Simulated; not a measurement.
# BW2: a trial structure relaxed, part 3 of 4

Aim: relax a trial structure of BW2 and see where it ends.

DFT PBE, scalar-relativistic, plane waves, PAW. Earlier steps stand in the parts before.

## Step 4: Coarse relaxation, continued

The end of the coarse run is made exact in the group found at a tolerance of 0.06 Å and reduced to its primitive cell.

input.yaml reads:

```yaml
crystal:
  lattice:
    - [3.1692253888, 0.0, 0.0]
    - [0.0, 3.1692253888, 0.0]
    - [0.0, 0.0, 7.8442623924]
  atoms:
    - { symbol: B, position: [0.0, 0.5, 0.865214447] }
    - { symbol: B, position: [0.5, 0.0, 0.134785553] }
    - { symbol: W, position: [0.0, 0.5, 0.58876787] }
    - { symbol: W, position: [0.5, 0.0, 0.41123213] }
    - { symbol: W, position: [0.0, 0.5, 0.1418357362] }
    - { symbol: W, position: [0.5, 0.0, 0.8581642638] }
basis:
  ecutwfc: 420
kpoints:
  mp_grid: { grid: [6, 6, 2] }
hamiltonian:
  xc: pbe
scf:
  occupations: { method: gaussian, width: 0.1 }
  lower_state_search: "off"
output:
  forces: true
  stress: true
  eigenvalues: true
relax:
  adjacent_minimum: "off"
  f_tol: 0.04
  max_steps: 70
  cell: { stress_tol: 0.4 }
```

Command:

```bash
$ dft run input.yaml --threads 1 --pin off --max-ram 2560MiB --backend cpu --events-out ev --progress --plain --runs-dir out
```

What it wrote:

```text
Warning: RAYON_NUM_THREADS=1 ignored (pool sized by the plan → 1); use --threads N
Engine: dft, x86_64-unknown-linux-gnu
Pseudopotentials: kind: paw
Pseudopotential: B, paw, valence charge 3, recommended cutoff 420 eV (normal), B.paw
Pseudopotential: W, paw, valence charge 14, recommended cutoff 420 eV (normal), W.paw
Functional definition: PBE
  parameter kappa = 0.804
  parameter beta = 0.06672455060314922
  exchange = pbe_x(kappa = kappa, mu = beta*pi^2/3)
  correlation = pbe_c(beta = beta)
Crystal: 6 atoms, lattice volume = 78.788 Å³
Basis set: ecut = 420 eV, 1555 PW (Γ), exchange–correlation on 48×48×108 points (8 copies of the dense FFT grid, shifted against one another)
Bands: 38, of which v1, the nominal top of the filled ones, is band 31 counted from 1 (30 counted from 0)
Symmetry: 16 space group operations
Space group: P4/nmm (ITA 129), of the structure as read, at distance tolerance 4.3e-5 Å
k-points: 20 of 72
Non-local potential: B, projectors of the file, l = 0: 2, l = 1: 2, l = 2: 1
Non-local potential: W, projectors of the file, l = 0: 3, l = 1: 2, l = 2: 2, l = 3: 1
PAW form: soft (Blöchl's): semilocal exchange-correlation on the pseudo side does not see the compensation charge
PAW one-centre angular grid: B, 110 points (default); XC on 64 Gauss nodes
PAW one-centre angular grid: W, 590 points (default); XC on 64 Gauss nodes
Initial density: superposition of atomic densities (neutral atoms: chi_scale 0, normalization atom), corrected by the library's trained network
Initial wavefunctions: pseudopotential atomic-orbital guess
Functional: x = pbe(κ = 0.804, μ = 0.2195149727645171), c = pbe(β = 0.06672455060314922)
SCF iter   1: F=—  HF=-41851.370563 eV  |F-HF|=—  |Δ(HF+E_count)|=         —  Δρ=1.24e-2  dr2=2.92e-1  ethr=1.77e-3  ⟨swp⟩=5.0  Hψ=2997  notcnv=0
preconditioner: auto → Kerker (q_TF=auto, 2.621 Å⁻¹)  [metal: Δε(μ)=0.056 eV  Ē_g=5.981 eV  σ=0.100 eV  W_gap=0.30  n_scr=26 (ndim 8)  ℏωp=22.9 eV  f_vac=0.000  D(μ)=4.05/eV (n_scr^D=38)]
SCF iter   2: F=—  HF=-41851.341186 eV  |F-HF|=—  |Δ(HF+E_count)|=   2.94e-2  Δρ=6.50e-3  dr2=8.65e-2  ethr=4.72e-4  ⟨swp⟩=1.0  Hψ=920  notcnv=0
SCF iter   3: F=—  HF=-41851.331001 eV  |F-HF|=—  |Δ(HF+E_count)|=   1.02e-2  Δρ=7.88e-4  dr2=8.92e-4  ethr=1.39e-4  ⟨swp⟩=2.1  Hψ=922  notcnv=0
SCF iter   4: F=—  HF=-41851.330976 eV  |F-HF|=—  |Δ(HF+E_count)|=   2.48e-5  Δρ=1.53e-4  dr2=4.92e-5  ethr=1.44e-6  ⟨swp⟩=1.9  Hψ=902  notcnv=0
SCF iter   5: F=—  HF=-41851.330971 eV  |F-HF|=—  |Δ(HF+E_count)|=   5.70e-6  Δρ=3.72e-5  dr2=2.67e-6  ethr=7.94e-8  ⟨swp⟩=2.2  Hψ=953  notcnv=0  defer=13
SCF iter   6: F=-41851.330970 eV  HF=-41851.330970 eV  |F-HF|=4.93e-8  |Δ(HF+E_count)|=   3.57e-7  Δρ=9.23e-6  dr2=9.62e-8  ethr=1.61e-10  ⟨swp⟩=8.3  Hψ=3549  notcnv=0
SCF 1 converged in 6 iterations: F = -41851.330970 eV  dr2 = 9.62e-8
relax step   1: F+E_penalty+E_count = -41851.33097018 eV  Δ(F+E_penalty+E_count) = +0.000e0 eV  max|allowed force component| = 7.745e-2 eV/Å  Δτ_max = 0.0000 Å  P = -0.129 GPa  Ω = 78.788 Å³  (6 SCF iters, dr2 threshold 1.00e-7 eV, accepted)
Crystal: 6 atoms, lattice volume = 78.689 Å³
Initial density: handed on by an earlier stage of this run
Initial wavefunctions: those handed on with the density
iter 1 solved again at ethr=3.36e-5 eV; its pass at ethr=3.10e-3 eV (dr2=2.08e-2 eV) is discarded
SCF iter   1: F=—  HF=-41851.339279 eV  |F-HF|=—  |Δ(HF+E_count)|=         —  Δρ=2.90e-3  dr2=2.08e-2  ethr=3.36e-5  ⟨swp⟩=1.6  Hψ=3470  notcnv=0
preconditioner: auto → Kerker (q_TF=auto, 2.622 Å⁻¹)  [metal: Δε(μ)=0.028 eV  Ē_g=5.949 eV  σ=0.100 eV  W_gap=0.15  n_scr=26 (ndim 8)  ℏωp=22.9 eV  f_vac=0.000  D(μ)=3.97/eV (n_scr^D=38)]
SCF iter   2: F=—  HF=-41851.338154 eV  |F-HF|=—  |Δ(HF+E_count)|=   1.12e-3  Δρ=1.64e-3  dr2=7.51e-3  ethr=3.36e-5  ⟨swp⟩=1.0  Hψ=760  notcnv=0
SCF iter   3: F=—  HF=-41851.337509 eV  |F-HF|=—  |Δ(HF+E_count)|=   6.45e-4  Δρ=1.76e-4  dr2=9.58e-5  ethr=1.21e-5  ⟨swp⟩=1.4  Hψ=775  notcnv=0
SCF iter   4: F=—  HF=-41851.337506 eV  |F-HF|=—  |Δ(HF+E_count)|=   2.84e-6  Δρ=4.52e-5  dr2=5.38e-6  ethr=1.54e-7  ⟨swp⟩=2.1  Hψ=997  notcnv=0
iter 5 did not close the SCF: its close was put off for the readings that it lacked (scf_convergence_deferred on its scf_iter line)
SCF iter   5: F=-41851.337506 eV  HF=-41851.337506 eV  |F-HF|=6.56e-8  |Δ(HF+E_count)|=   8.40e-7  Δρ=1.13e-5  dr2=1.23e-7  ethr=8.68e-9  ⟨swp⟩=2.1  Hψ=988  notcnv=0
SCF iter   6: F=-41851.337506 eV  HF=-41851.337506 eV  |F-HF|=6.85e-9  |Δ(HF+E_count)|=   2.54e-8  Δρ=2.33e-6  dr2=9.34e-9  ethr=1.99e-10  ⟨swp⟩=2.8  Hψ=2594  notcnv=0
SCF 2 converged in 6 iterations: F = -41851.337506 eV  dr2 = 9.34e-9
relax step   2: F+E_penalty+E_count = -41851.33750562 eV  Δ(F+E_penalty+E_count) = -6.535e-3 eV  max|allowed force component| = 8.269e-2 eV/Å  Δτ_max = 0.0152 Å  P = +0.522 GPa  Ω = 78.689 Å³  energy of the carried Pulay correction = +7.531e-5 eV  (6 SCF iters, dr2 threshold 6.00e-7 eV, accepted)
Crystal: 6 atoms, lattice volume = 79.434 Å³
Basis set: ecut = 420 eV, 1561 PW (Γ), exchange–correlation on 48×48×108 points (8 copies of the dense FFT grid, shifted against one another)
iter 1 solved again at ethr=1.03e-4 eV; its pass at ethr=3.10e-3 eV (dr2=6.41e-2 eV) is discarded
SCF iter   1: F=—  HF=-41851.312216 eV  |F-HF|=—  |Δ(HF+E_count)|=         —  Δρ=6.69e-3  dr2=6.69e-2  ethr=1.03e-4  ⟨swp⟩=1.1  Hψ=3737  notcnv=0
preconditioner: auto → Kerker (q_TF=auto, 2.618 Å⁻¹)  [metal: Δε(μ)=0.051 eV  Ē_g=5.879 eV  σ=0.100 eV  W_gap=0.28  n_scr=26 (ndim 8)  ℏωp=22.8 eV  f_vac=0.000  D(μ)=1.92/eV (n_scr^D=8)]
SCF iter   2: F=—  HF=-41851.305458 eV  |F-HF|=—  |Δ(HF+E_count)|=   6.76e-3  Δρ=3.93e-3  dr2=2.58e-2  ethr=1.03e-4  ⟨swp⟩=1.0  Hψ=760  notcnv=0
SCF iter   3: F=—  HF=-41851.301116 eV  |F-HF|=—  |Δ(HF+E_count)|=   4.34e-3  Δρ=4.00e-4  dr2=4.42e-4  ethr=4.17e-5  ⟨swp⟩=1.9  Hψ=943  notcnv=0
SCF iter   4: F=—  HF=-41851.301073 eV  |F-HF|=—  |Δ(HF+E_count)|=   4.28e-5  Δρ=1.19e-4  dr2=2.35e-5  ethr=7.13e-7  ⟨swp⟩=2.1  Hψ=1005  notcnv=0
SCF iter   5: F=—  HF=-41851.301069 eV  |F-HF|=—  |Δ(HF+E_count)|=   4.36e-6  Δρ=2.04e-5  dr2=1.32e-6  ethr=3.79e-8  ⟨swp⟩=2.1  Hψ=1014  notcnv=0
SCF iter   6: F=-41851.301069 eV  HF=-41851.301069 eV  |F-HF|=4.55e-9  |Δ(HF+E_count)|=   1.53e-7  Δρ=4.82e-6  dr2=1.67e-8  ethr=9.68e-10  ⟨swp⟩=5.9  Hψ=2867  notcnv=0
SCF 3 converged in 6 iterations: F = -41851.301069 eV  dr2 = 1.67e-8
relax step   3: F+E_penalty+E_count = -41851.30106898 eV  Δ(F+E_penalty+E_count) = +3.644e-2 eV  max|allowed force component| = 2.508e-1 eV/Å  Δτ_max = 0.0189 Å  P = -1.787 GPa  Ω = 79.434 Å³  energy of the carried Pulay correction = -4.929e-4 eV  (6 SCF iters, dr2 threshold 6.00e-7 eV, rejected (line search))
Crystal: 6 atoms, lattice volume = 78.858 Å³
Basis set: ecut = 420 eV, 1545 PW (Γ), exchange–correlation on 48×48×108 points (8 copies of the dense FFT grid, shifted against one another)
iter 1 solved again at ethr=1.01e-4 eV; its pass at ethr=3.10e-3 eV (dr2=6.25e-2 eV) is discarded
SCF iter   1: F=—  HF=-41851.348880 eV  |F-HF|=—  |Δ(HF+E_count)|=         —  Δρ=5.88e-3  dr2=6.45e-2  ethr=1.01e-4  ⟨swp⟩=1.1  Hψ=3675  notcnv=0
preconditioner: auto → Kerker (q_TF=auto, 2.621 Å⁻¹)  [metal: Δε(μ)=0.040 eV  Ē_g=5.932 eV  σ=0.100 eV  W_gap=0.22  n_scr=26 (ndim 8)  ℏωp=22.9 eV  f_vac=0.000  D(μ)=3.58/eV (n_scr^D=30)]
SCF iter   2: F=—  HF=-41851.343373 eV  |F-HF|=—  |Δ(HF+E_count)|=   5.51e-3  Δρ=3.46e-3  dr2=2.52e-2  ethr=1.01e-4  ⟨swp⟩=1.0  Hψ=760  notcnv=0
SCF iter   3: F=—  HF=-41851.339820 eV  |F-HF|=—  |Δ(HF+E_count)|=   3.55e-3  Δρ=3.66e-4  dr2=3.33e-4  ethr=4.06e-5  ⟨swp⟩=1.6  Hψ=827  notcnv=0
SCF iter   4: F=—  HF=-41851.339771 eV  |F-HF|=—  |Δ(HF+E_count)|=   4.84e-5  Δρ=9.80e-5  dr2=1.99e-5  ethr=5.37e-7  ⟨swp⟩=2.0  Hψ=1040  notcnv=0
SCF iter   5: F=—  HF=-41851.339774 eV  |F-HF|=—  |Δ(HF+E_count)|=   2.72e-6  Δρ=1.84e-5  dr2=6.73e-7  ethr=3.21e-8  ⟨swp⟩=2.1  Hψ=985  notcnv=0
SCF iter   6: F=—  HF=-41851.339779 eV  |F-HF|=—  |Δ(HF+E_count)|=   4.75e-6  Δρ=4.59e-6  dr2=1.47e-8  ethr=1.08e-9  ⟨swp⟩=2.0  Hψ=1041  notcnv=0
SCF iter   7: F=-41851.339779 eV  HF=-41851.339779 eV  |F-HF|=2.55e-10  |Δ(HF+E_count)|=  5.31e-10  Δρ=8.72e-7  dr2=6.21e-10  ethr=6.19e-12  ⟨swp⟩=5.8  Hψ=2828  notcnv=0
SCF 4 converged in 7 iterations: F = -41851.339779 eV  dr2 = 6.21e-10
relax step   4: F+E_penalty+E_count = -41851.33977864 eV  Δ(F+E_penalty+E_count) = -2.273e-3 eV  max|allowed force component| = 7.451e-2 eV/Å  Δτ_max = 0.0024 Å  P = -0.128 GPa  Ω = 78.858 Å³  energy of the carried Pulay correction = -5.410e-5 eV  (7 SCF iters, accepted)
Crystal: 6 atoms, lattice volume = 78.802 Å³
iter 1 solved again at ethr=3.43e-6 eV; its pass at ethr=3.10e-3 eV (dr2=2.13e-3 eV) is discarded
SCF iter   1: F=—  HF=-41851.340432 eV  |F-HF|=—  |Δ(HF+E_count)|=         —  Δρ=9.19e-4  dr2=2.04e-3  ethr=3.43e-6  ⟨swp⟩=2.0  Hψ=3402  notcnv=0
preconditioner: auto → Kerker (q_TF=auto, 2.621 Å⁻¹)  [metal: Δε(μ)=0.054 eV  Ē_g=5.936 eV  σ=0.100 eV  W_gap=0.30  n_scr=26 (ndim 8)  ℏωp=22.9 eV  f_vac=0.000  D(μ)=3.03/eV (n_scr^D=26)]
SCF iter   2: F=—  HF=-41851.340316 eV  |F-HF|=—  |Δ(HF+E_count)|=   1.16e-4  Δρ=5.19e-4  dr2=7.42e-4  ethr=3.28e-6  ⟨swp⟩=1.0  Hψ=760  notcnv=0
SCF iter   3: F=—  HF=-41851.340245 eV  |F-HF|=—  |Δ(HF+E_count)|=   7.05e-5  Δρ=5.97e-5  dr2=1.53e-5  ethr=1.20e-6  ⟨swp⟩=1.4  Hψ=773  notcnv=0
SCF iter   4: F=—  HF=-41851.340259 eV  |F-HF|=—  |Δ(HF+E_count)|=   1.41e-5  Δρ=1.80e-5  dr2=6.48e-7  ethr=2.47e-8  ⟨swp⟩=1.6  Hψ=811  notcnv=0
iter 5 did not close the SCF: its close was put off for the readings that it lacked (scf_convergence_deferred on its scf_iter line)
SCF iter   5: F=-41851.340259 eV  HF=-41851.340259 eV  |F-HF|=3.95e-8  |Δ(HF+E_count)|=   1.39e-7  Δρ=5.82e-6  dr2=5.16e-8  ethr=1.05e-9  ⟨swp⟩=2.0  Hψ=1037  notcnv=0
SCF iter   6: F=-41851.340259 eV  HF=-41851.340259 eV  |F-HF|=1.63e-9  |Δ(HF+E_count)|=   9.95e-9  Δρ=1.05e-6  dr2=2.13e-9  ethr=8.33e-11  ⟨swp⟩=2.5  Hψ=2365  notcnv=0
SCF 5 converged in 6 iterations: F = -41851.340259 eV  dr2 = 2.13e-9
relax step   5: F+E_penalty+E_count = -41851.34025934 eV  Δ(F+E_penalty+E_count) = -4.807e-4 eV  max|allowed force component| = 2.561e-2 eV/Å  Δτ_max = 0.0054 Å  P = +0.122 GPa  Ω = 78.802 Å³  energy of the carried Pulay correction = -1.091e-5 eV  (6 SCF iters, dr2 threshold 3.47e-7 eV, accepted)
Initial wavefunctions: pseudopotential atomic-orbital guess (no wavefunctions were taken with the density)
iter 1 solved again at ethr=5.42e-9 eV; its pass at ethr=3.10e-3 eV (dr2=3.36e-6 eV) is discarded
SCF iter   1: F=—  HF=-41851.340188 eV  |F-HF|=—  |Δ(HF+E_count)|=         —  Δρ=6.31e-5  dr2=1.78e-7  ethr=5.42e-9  ⟨swp⟩=4.0  Hψ=5396  notcnv=0
preconditioner: auto → Kerker (q_TF=auto, 2.621 Å⁻¹)  [metal: Δε(μ)=0.064 eV  Ē_g=5.936 eV  σ=0.100 eV  W_gap=0.35  n_scr=26 (ndim 8)  ℏωp=22.9 eV  f_vac=0.000  D(μ)=3.05/eV (n_scr^D=26)]
SCF iter   2: F=—  HF=-41851.340205 eV  |F-HF|=—  |Δ(HF+E_count)|=   1.65e-5  Δρ=3.26e-5  dr2=4.95e-8  ethr=2.87e-10  ⟨swp⟩=2.4  Hψ=1090  notcnv=0
iter 3 did not close the SCF: its close was put off for the readings that it lacked (scf_convergence_deferred on its scf_iter line)
SCF iter   3: F=-41851.340206 eV  HF=-41851.340206 eV  |F-HF|=7.28e-11  |Δ(HF+E_count)|=   1.07e-6  Δρ=9.34e-7  dr2=2.93e-10  ethr=7.99e-11  ⟨swp⟩=2.8  Hψ=1363  notcnv=0
iter 4 did not close the SCF: its close was put off for the readings that it lacked (scf_convergence_deferred on its scf_iter line)
SCF iter   4: F=-41851.340206 eV  HF=-41851.340206 eV  |F-HF|=3.64e-11  |Δ(HF+E_count)|=  1.60e-10  Δρ=1.29e-7  dr2=2.23e-11  ethr=1.00e-12  ⟨swp⟩=1.6  Hψ=981  notcnv=0
iter 5 did not close the SCF: its close was put off for the readings that it lacked (scf_convergence_deferred on its scf_iter line)
SCF iter   5: F=-41851.340206 eV  HF=-41851.340206 eV  |F-HF|=0.00e0  |Δ(HF+E_count)|=  2.18e-11  Δρ=3.97e-8  dr2=3.59e-12  ethr=1.00e-12  ⟨swp⟩=1.0  Hψ=760  notcnv=0
iter 6 did not close the SCF: its close was put off for the readings that it lacked (scf_convergence_deferred on its scf_iter line)
SCF iter   6: F=-41851.340206 eV  HF=-41851.340206 eV  |F-HF|=2.18e-11  |Δ(HF+E_count)|=    0.00e0  Δρ=9.39e-9  dr2=1.78e-13  ethr=1.00e-12  ⟨swp⟩=1.0  Hψ=760  notcnv=0
SCF iter   7: F=-41851.340206 eV  HF=-41851.340206 eV  |F-HF|=0.00e0  |Δ(HF+E_count)|=    0.00e0  Δρ=2.45e-9  dr2=6.97e-15  ethr=1.00e-12  ⟨swp⟩=1.0  Hψ=1600  notcnv=0
SCF 6 converged in 7 iterations: F = -41851.340206 eV  dr2 = 6.97e-15
relax step   6: F+E_penalty+E_count = -41851.34020557 eV  Δ(F+E_penalty+E_count) = +5.377e-5 eV  max|allowed force component| = 2.548e-2 eV/Å  Δτ_max = 0.0000 Å  P = +0.122 GPa  Ω = 78.802 Å³  stress off target by 1.26e-1 GPa  SCF on the basis re-selected at this cell (its energy is not comparable with the rows above)  (7 SCF iters)
basis re-selected at this cell: Δ(F+E_penalty+E_count) = +5.377e-5 eV, ΔP = -0.001 GPa vs the last step (what re-selecting the basis moved, of the pressure what is left beyond the Pulay correction that the steps carried, after the strain that the cell walked since its last selection, with what the two solves' SCF thresholds leave and, on support functions, any second-order correction that the steps lacked; it is no measure of the basis error at this ecutwfc). This SCF's stress stands 1.26e-1 GPa from its target on what of the cell is left free (relax.cell.stress_tol is 4.00e-1 GPa) and its largest allowed force component is 2.55e-2 eV/Å (relax.f_tol is 4.00e-2 eV/Å): within both
SCF converged after 7 iterations
Free energy (F): -41851.340206 eV
Harris-Foulkes:  -41851.340206 eV  (|F-HF|=0.00e0)
Internal energy: -41851.324978 eV  (E = F + TS)
E sigma→0 (E₀):  -41851.332592 eV
Entropy (-TS):   -0.015227 eV (-2.538 meV/atom)
Fermi energy:    19.917878 eV
--- Per-component energies (eV) ---
  E_band       = -400.264022
  E_kinetic    = 1898.808964
  E_local      = -2797.446863  (includes V_loc(G=0)·N_el)
  E_nonlocal   = 26.022939
  E_hartree    = 1005.123995
  E_xc         = -1132.562366
  E_vxc        = -1032.115077  (∫ρ·V_xc dr)
  E_paw        = -34407.409898  (= ΣΔE_a)
  E_vpaw       = -505.781725  (= ΣTr[D̂ρ^β])
  E_aug_tail   = -0.000252  (compensation charges beyond the density's cutoff)
  E_ewald      = -6443.861498
  E_smearing   = -0.015227  (= −TS)
  E_closure    = 0.000000  (closes the sum)
  Σ components = -41851.340206   (vs F -41851.340206, Δ=0.00e0)
--- Forces (eV/Å), atoms counted from 1 ---
  atom   1  B      0.00000000     0.00000000    -0.00654035
  atom   2  B      0.00000000     0.00000000     0.00654035
  atom   3  W      0.00000000     0.00000000     0.02548103
  atom   4  W      0.00000000     0.00000000    -0.02548103
  atom   5  W      0.00000000     0.00000000    -0.00946863
  atom   6  W      0.00000000     0.00000000     0.00946863
  max |Σ_I F_I| component: 3.47e-18 eV/Å
--- Stress (GPa, compression-positive) ---
        0.125502       0.000000       0.000000
        0.000000       0.125502       0.000000
        0.000000       0.000000       0.113898
  P = ⅓ Tr σ = 0.1216 GPa (1.216 kbar)
--- Band table (eV; the first three rows and the last of 20) ---
  k-point 0: bands = ["-54.6415", "-54.6226", "-53.7603", "-53.5575", "-18.9456", "-18.8700", "-18.8700", "-18.7784", "-18.7784", "-18.7386", "-18.2398", "-18.2302", "-18.2302", "-17.7791", "-17.4631", "-17.4631", "8.2573", "10.2511", "12.8705", "14.9143", "15.0355", "16.0802", "16.3279", "17.0304", "17.0941", "18.2587", "18.2587", "18.9194", "18.9194", "18.9720", "18.9720", "19.2202", "20.2193", "20.5175", "20.7433", "21.0782", "22.4719", "22.4719"]
  k-point 1: bands = ["-54.6414", "-54.6227", "-53.7603", "-53.5575", "-18.9497", "-18.8671", "-18.8671", "-18.7820", "-18.7820", "-18.7361", "-18.2334", "-18.2293", "-18.2293", "-17.7841", "-17.4633", "-17.4633", "8.4959", "9.8523", "12.7860", "15.0189", "15.1204", "15.7095", "16.1289", "17.6132", "17.8955", "18.2149", "18.2149", "18.5941", "18.5941", "19.3405", "19.6989", "19.6989", "19.8756", "20.3972", "20.8270", "21.0069", "21.3145", "21.3145"]
  k-point 2: bands = ["-54.6381", "-54.6218", "-53.7449", "-53.5692", "-18.9430", "-18.9346", "-18.8560", "-18.8289", "-18.7771", "-18.7435", "-18.3076", "-18.2709", "-18.1775", "-17.7132", "-17.5122", "-17.4952", "8.7631", "10.6804", "13.2353", "14.7684", "15.1390", "16.0429", "16.3667", "16.5619", "16.7031", "17.3191", "17.4504", "18.6412", "18.7410", "18.7716", "19.2566", "19.5571", "19.6529", "20.5122", "21.4528", "21.4825", "21.9413", "22.6249"]
  k-point 19: bands = ["-54.6156", "-54.6156", "-53.6430", "-53.6430", "-19.0867", "-19.0867", "-18.9668", "-18.9668", "-18.7842", "-18.7842", "-18.5515", "-18.5515", "-17.9919", "-17.9919", "-17.4987", "-17.4987", "11.1572", "11.1572", "15.0247", "15.0247", "15.3422", "15.3422", "16.1430", "16.1430", "16.5134", "16.5134", "18.6295", "18.6295", "18.8386", "18.8386", "21.7710", "21.7710", "21.9401", "21.9401", "22.5821", "22.5821", "23.3725", "23.3725"]
--- Relaxed structure (5 steps of the walk, 4 accepted, 1 SCFs on fresh bases) ---
  F+E_penalty+E_count = -41851.34020557 eV   max|allowed force component| = 2.548e-2 eV/Å   (the final SCF, on the basis selected at the relaxed cell)
  cell:  # Å, volume = 78.8020 Å³
    - [3.1887359886756115, 1.2458015779817514e-34, 0.0]
    - [1.2458015779817514e-34, 3.1887359886756115, 0.0]
    - [0.0, 0.0, 7.749966994308473]
  atoms:
    - { symbol: B, position: [1.6933234101680617e-35, 0.5, 0.8641424538304955] }
    - { symbol: B, position: [0.5, -7.912726215738067e-38, 0.13585754616950457] }
    - { symbol: W, position: [-3.0068359619806695e-35, 0.5, 0.5861853525024437] }
    - { symbol: W, position: [0.5, -1.978181553934597e-37, 0.4138146474975562] }
    - { symbol: W, position: [1.7170615888152775e-35, 0.5, 0.14282118613920539] }
    - { symbol: W, position: [0.5, 2.175999709328142e-37, 0.8571788138607945] }
```

It took 74 s on 1 thread of Intel Xeon at 2.50GHz (Skylake/Cascade Lake), shared host; peak memory 0.39 GiB.

Relaxation path:

```
step  E - E(step 1) (eV/cell)  largest force component (eV/Å)  pressure (GPa)  volume (Å³)
   1                   0.0000                          0.0774           -0.13        78.79
   2                  -0.0065                          0.0827            0.52        78.69
   3                   0.0299                          0.2508           -1.79        79.43
   4                  -0.0088                          0.0745           -0.13        78.86
   5                  -0.0093                          0.0256            0.12        78.80
   6                  -0.0092                          0.0255            0.12        78.80
```

Step 1 is the start. Step 6 repeats the geometry before it on a plane-wave basis chosen anew for that cell, so its energy need not be comparable with the rows above. Step 3 was tried and not accepted.

|  | before | after | change |
| --- | --- | --- | --- |
| a (Å) | 3.169 | 3.189 | +0.6 % |
| b (Å) | 3.169 | 3.189 | +0.6 % |
| c (Å) | 7.844 | 7.750 | -1.2 % |
| volume (Å³/atom) | 13.13 | 13.13 | 0.0 % |
| shortest distance (Å) | 2.169 | 2.154 | -0.7 % |
| space group (0.01 Å) | P4/nmm | P4/nmm | same |

Forces and stress were held to the start's 16 operations: a distortion of lower symmetry was not tested.

[end of part 3 of 4]
